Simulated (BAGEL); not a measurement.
**One shape, several levels: C2H5SSi (SMILES C=[C]S[SiH3])**

We compute a comparison of 4 runs (ROHF/6-31G*, UHF/6-31G*, ROHF/def2-SVP, UHF/def2-SVP) of C2H5SSi. 

The calculation is run with BAGEL 1.2.2.

## Step 1: Starting point

C2H5SSi has 9 atoms, charge 0, and is taken as a doublet. SMILES: `C=[C]S[SiH3]`. The C1–H5 distance was set to 1.619 Å, away from the relaxed value. At this shape the atoms don't form one bonded unit as the SMILES string has it.

Bond lengths: C1–C2 1.302 Å, C2–S3 1.688 Å, S3–Si4 2.173 Å, C1–H6 1.088 Å, Si4–H7 1.458 Å, Si4–H8 1.456 Å, Si4–H9 1.453 Å. Angles: C1–C2–S3 138.7°, C2–S3–Si4 97.1°, C2–C1–H6 124.2°, S3–Si4–H7 107.2°, S3–Si4–H8 107.1°, S3–Si4–H9 102.3°, H7–Si4–H8 111.6°, H7–Si4–H9 113.4°, H8–Si4–H9 114.4°. A long bond or contact: C1–H5 1.619 Å.

## Step 2: A single-point energy at ROHF/6-31G(d) (density fitting with qzvpp-jkfit, spherical functions) (run 1)

input.json reads:

```json
{ "bagel" : [

{
  "title" : "molecule",
  "basis" : "6-31gs.json",
  "df_basis" : "qzvpp-jkfit",
  "angstrom" : true,
  "geometry" : [
    { "atom" : "C", "xyz" : [    0.502858,    1.775280,   -0.590659 ] },
    { "atom" : "C", "xyz" : [    0.618898,    0.686790,    0.113611 ] },
    { "atom" : "S", "xyz" : [    0.488168,    0.198310,    1.723861 ] },
    { "atom" : "Si", "xyz" : [   -0.735982,   -1.561470,    1.370651 ] },
    { "atom" : "H", "xyz" : [    0.872060,    1.783800,   -2.167490 ] },
    { "atom" : "H", "xyz" : [    0.147008,    2.724720,   -0.194889 ] },
    { "atom" : "H", "xyz" : [   -2.014622,   -1.098570,    0.845921 ] },
    { "atom" : "H", "xyz" : [   -0.028212,   -2.389360,    0.404791 ] },
    { "atom" : "H", "xyz" : [   -0.834762,   -2.142210,    2.699241 ] }
  ]
},
{
  "title" : "rohf",
  "nopen" : 1
},
{
  "title" : "print",
  "file" : "orbitals.molden",
  "orbitals" : true
}

]}
```

The basis set 6-31G* is read from a file made from the Basis Set Exchange's data (not shown).

Started as:

```console
BAGEL_NUM_THREADS=1 BAGEL input.json > input.out
```

Output:

```text
* using 1 threads per process

  ===============================================================
  ===============================================================

  *** Geometry ***

  { "atom" : "C", "xyz" : [      0.950264,      3.354793,     -1.116184 ] },
  { "atom" : "C", "xyz" : [      1.169548,      1.297845,      0.214694 ] },
  { "atom" : "S", "xyz" : [      0.922504,      0.374752,      3.257625 ] },
[... 5 lines of this table left out ...]
  { "atom" : "H", "xyz" : [     -1.577472,     -4.048190,      5.100826 ] },

  Number of auxiliary basis functions:      496

  Since a DF basis is specified, we compute 2- and 3-index integrals:
    o Being stored without compression. Storage requirement is 0.022 GB

  Number of basis functions:       74
  Number of electrons      :       47

    * METHOD: MOLECULE                             0.22

  *** Open-shell HF ***

  === Nuclear Repulsion ===
   189.2928579317

      * DIIS with orbital gradients will be used.

  === ROHF iteration (6-31gs.json) ===
      0       -764.79273091          0.02538455           0.10
      1       -764.87992696          0.01227816           0.10
      2       -764.89842244          0.00659375           0.10
[... 17 lines of this table left out ...]
     20       -764.90746552          0.00000001           0.10
    * SCF iteration converged.

    * S^2 (ROHF) is 0.7500

    * Permanent dipole moment:
           (    0.543210,     0.461836,    -0.029845) a.u.

    * METHOD: ROHF                                 2.29

    * METHOD: PRINT                                0.01

  ===============================================================
```

It took 2.8 s on 1 thread of Arm Neoverse V2, shared host; peak memory 0.11 GiB.

## Step 3: The energy at UHF/6-31G(d) (density fitting with qzvpp-jkfit, spherical functions) (run 2)

input.json reads:

```json
{ "bagel": [

{
  "title": "molecule",
  "basis": "6-31gs.json",
  "df_basis": "qzvpp-jkfit",
  "angstrom": true,
  "geometry": [
    { "atom": "C", "xyz": [       0.502858,       1.775280,      -0.590659 ] },
    { "atom": "C", "xyz": [       0.618898,       0.686790,       0.113611 ] },
    { "atom": "S", "xyz": [       0.488168,       0.198310,       1.723861 ] },
    { "atom": "Si", "xyz": [      -0.735982,      -1.561470,       1.370651 ] },
    { "atom": "H", "xyz": [       0.872060,       1.783800,      -2.167490 ] },
    { "atom": "H", "xyz": [       0.147008,       2.724720,      -0.194889 ] },
    { "atom": "H", "xyz": [      -2.014622,      -1.098570,       0.845921 ] },
    { "atom": "H", "xyz": [      -0.028212,      -2.389360,       0.404791 ] },
    { "atom": "H", "xyz": [      -0.834762,      -2.142210,       2.699241 ] }
  ]
},

{ "title": "uhf", "nopen": 1 },

{ "title": "print", "file": "orbitals.molden", "orbitals": true }

]}
```

The basis set 6-31G* is read from a file made from the Basis Set Exchange's data (not shown).

Started as:

```console
BAGEL_NUM_THREADS=1 BAGEL input.json > input.out
```

Output:

```text
* using 1 threads per process

  ===============================================================
  ===============================================================

  *** Geometry ***

  { "atom" : "C", "xyz" : [      0.950264,      3.354793,     -1.116184 ] },
  { "atom" : "C", "xyz" : [      1.169548,      1.297845,      0.214694 ] },
  { "atom" : "S", "xyz" : [      0.922504,      0.374752,      3.257625 ] },
[... 5 lines of this table left out ...]
  { "atom" : "H", "xyz" : [     -1.577472,     -4.048190,      5.100826 ] },

  Number of auxiliary basis functions:      496

  Since a DF basis is specified, we compute 2- and 3-index integrals:
    o Being stored without compression. Storage requirement is 0.022 GB

  Number of basis functions:       74
  Number of electrons      :       47

    * METHOD: MOLECULE                             0.22

  *** Open-shell HF ***

  === Nuclear Repulsion ===
   189.2928579317

      * DIIS with orbital gradients will be used.

  === UHF iteration (6-31gs.json) ===
      0       -764.79273091          0.02538455           0.10
      1       -764.88562020          0.01213734           0.10
      2       -764.90471907          0.00637392           0.10
[... 23 lines of this table left out ...]
     26       -764.92179259          0.00000001           0.10
    * SCF iteration converged.

    * S^2 (UHF) is 1.1670

    * Permanent dipole moment:
           (    0.552769,     0.434708,    -0.000993) a.u.

    * METHOD: UHF                                  2.88

    * METHOD: PRINT                                0.01

  ===============================================================
```

Wall time 3.6 s (1 thread of Arm Neoverse V2, shared host); peak memory 0.11 GiB.

Run 3 isn't shown in full; the table further down has it.

## Step 4: The energy at UHF/def2-SVP (density fitting with qzvpp-jkfit) (run 4)

input.json reads:

```json
{ "bagel" : [

{
  "title" : "molecule",
  "basis" : "svp",
  "df_basis" : "qzvpp-jkfit",
  "angstrom" : "true",
  "geometry" : [
    { "atom" : "C", "xyz" : [    0.502858,    1.775280,   -0.590659 ] },
    { "atom" : "C", "xyz" : [    0.618898,    0.686790,    0.113611 ] },
    { "atom" : "S", "xyz" : [    0.488168,    0.198310,    1.723861 ] },
    { "atom" : "Si", "xyz" : [   -0.735982,   -1.561470,    1.370651 ] },
    { "atom" : "H", "xyz" : [    0.872060,    1.783800,   -2.167490 ] },
    { "atom" : "H", "xyz" : [    0.147008,    2.724720,   -0.194889 ] },
    { "atom" : "H", "xyz" : [   -2.014622,   -1.098570,    0.845921 ] },
    { "atom" : "H", "xyz" : [   -0.028212,   -2.389360,    0.404791 ] },
    { "atom" : "H", "xyz" : [   -0.834762,   -2.142210,    2.699241 ] }
  ]
},
{ "title" : "uhf", "nopen" : 1 },
{ "title" : "print", "file" : "orbitals.molden", "orbitals" : "true" }

]}
```

Started as:

```console
BAGEL_NUM_THREADS=1 BAGEL input.json > input.out
```

Output:

```text
* using 1 threads per process

  ===============================================================
  ===============================================================

  *** Geometry ***

  { "atom" : "C", "xyz" : [      0.950264,      3.354793,     -1.116184 ] },
  { "atom" : "C", "xyz" : [      1.169548,      1.297845,      0.214694 ] },
  { "atom" : "S", "xyz" : [      0.922504,      0.374752,      3.257625 ] },
[... 5 lines of this table left out ...]
  { "atom" : "H", "xyz" : [     -1.577472,     -4.048190,      5.100826 ] },

  Number of auxiliary basis functions:      496

  Since a DF basis is specified, we compute 2- and 3-index integrals:
    o Being stored without compression. Storage requirement is 0.031 GB

  Number of basis functions:       89
  Number of electrons      :       47

    * METHOD: MOLECULE                             0.21

  *** Open-shell HF ***

  === Nuclear Repulsion ===
   189.2928579317

      * DIIS with orbital gradients will be used.

  === UHF iteration (svp) ===
      0       -764.53660675          0.02430233           0.13
      1       -764.64205161          0.01349173           0.12
      2       -764.66714601          0.00730071           0.12
[... 24 lines of this table left out ...]
     27       -764.68745830          0.00000001           0.13
    * SCF iteration converged.

    * S^2 (UHF) is 1.1429

    * Permanent dipole moment:
           (    0.505833,     0.370262,    -0.040522) a.u.

    * METHOD: UHF                                  3.69

    * METHOD: PRINT                                0.01

  ===============================================================
```

Run time: 4.2 s. Hardware: 1 thread of Arm Neoverse V2, shared host; peak memory 0.13 GiB.

## Step 5: The series

| run | level | energy (Eh) | dipole moment (D) | ⟨S²⟩ | wall time |
| --- | --- | --- | --- | --- | --- |
| 1 | ROHF/6-31G* (density fitting with qzvpp-jkfit, spherical functions) | -764.907466 | 1.81 | 0.750 | 2.8 s |
| 2 | UHF/6-31G* (density fitting with qzvpp-jkfit, spherical functions) | -764.921793 | 1.79 | 1.167 | 3.6 s |
| 3 | ROHF/def2-SVP (density fitting with qzvpp-jkfit) | -764.673534 | 1.62 | 0.750 | 3.3 s |
| 4 | UHF/def2-SVP (density fitting with qzvpp-jkfit) | -764.687458 | 1.60 | 1.143 | 4.2 s |

## Step 6: What came out

| quantity | value |
| --- | --- |
| run 4: total energy | -764.68746 Eh |
| run 4: dipole moment | 1.60 D |
| run 4: ⟨S²⟩ | 1.143 |

What this shows: The dipole moment runs from 1.60 D (UHF/def2-SVP) to 1.81 D (ROHF/6-31G*). The two ends differ in method and basis. Spin contamination of the reference: run 2 ⟨S²⟩ = 1.17, run 4 ⟨S²⟩ = 1.14. All runs together took 14 s, the longest 4.2 s.
